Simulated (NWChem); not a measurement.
Molecule: bromotrifluoromethane (CBrF$_{3}$); SMILES FC(F)(Br)F

Results from NWChem. Medium grid unless said otherwise, to which SCAN and Minnesota functionals are sensitive. Coordinates come from a PBE0/def2-SVP optimisation. Computed dipoles belong to the equilibrium geometry; the measured one is vibrationally averaged.

Measured dipole moment: 0.64 D (NIST CCCBDB, as tabulated in the package chemicals).

```tsv
level	dipole moment (D)	computed − measured	relative time (rough)
LDA (Slater exchange, VWN5)/def2-TZVPD	0.28	-0.36	1
PBE/def2-TZVPD	0.22	-0.42	1
BLYP/def2-TZVPD	0.29	-0.35	1
TPSS/def2-TZVPD	0.23	-0.41	1
r2SCAN/def2-TZVPD	0.21	-0.43	1
B3LYP/def2-TZVPD	0.40	-0.24	1
PBE0/def2-TZVPD	0.34	-0.30	1
M06-2X/def2-TZVPD	0.45	-0.19	1
CAM-B3LYP/def2-TZVPD	0.46	-0.18	10
Hartree-Fock/def2-TZVPD	0.56	-0.08	1
```
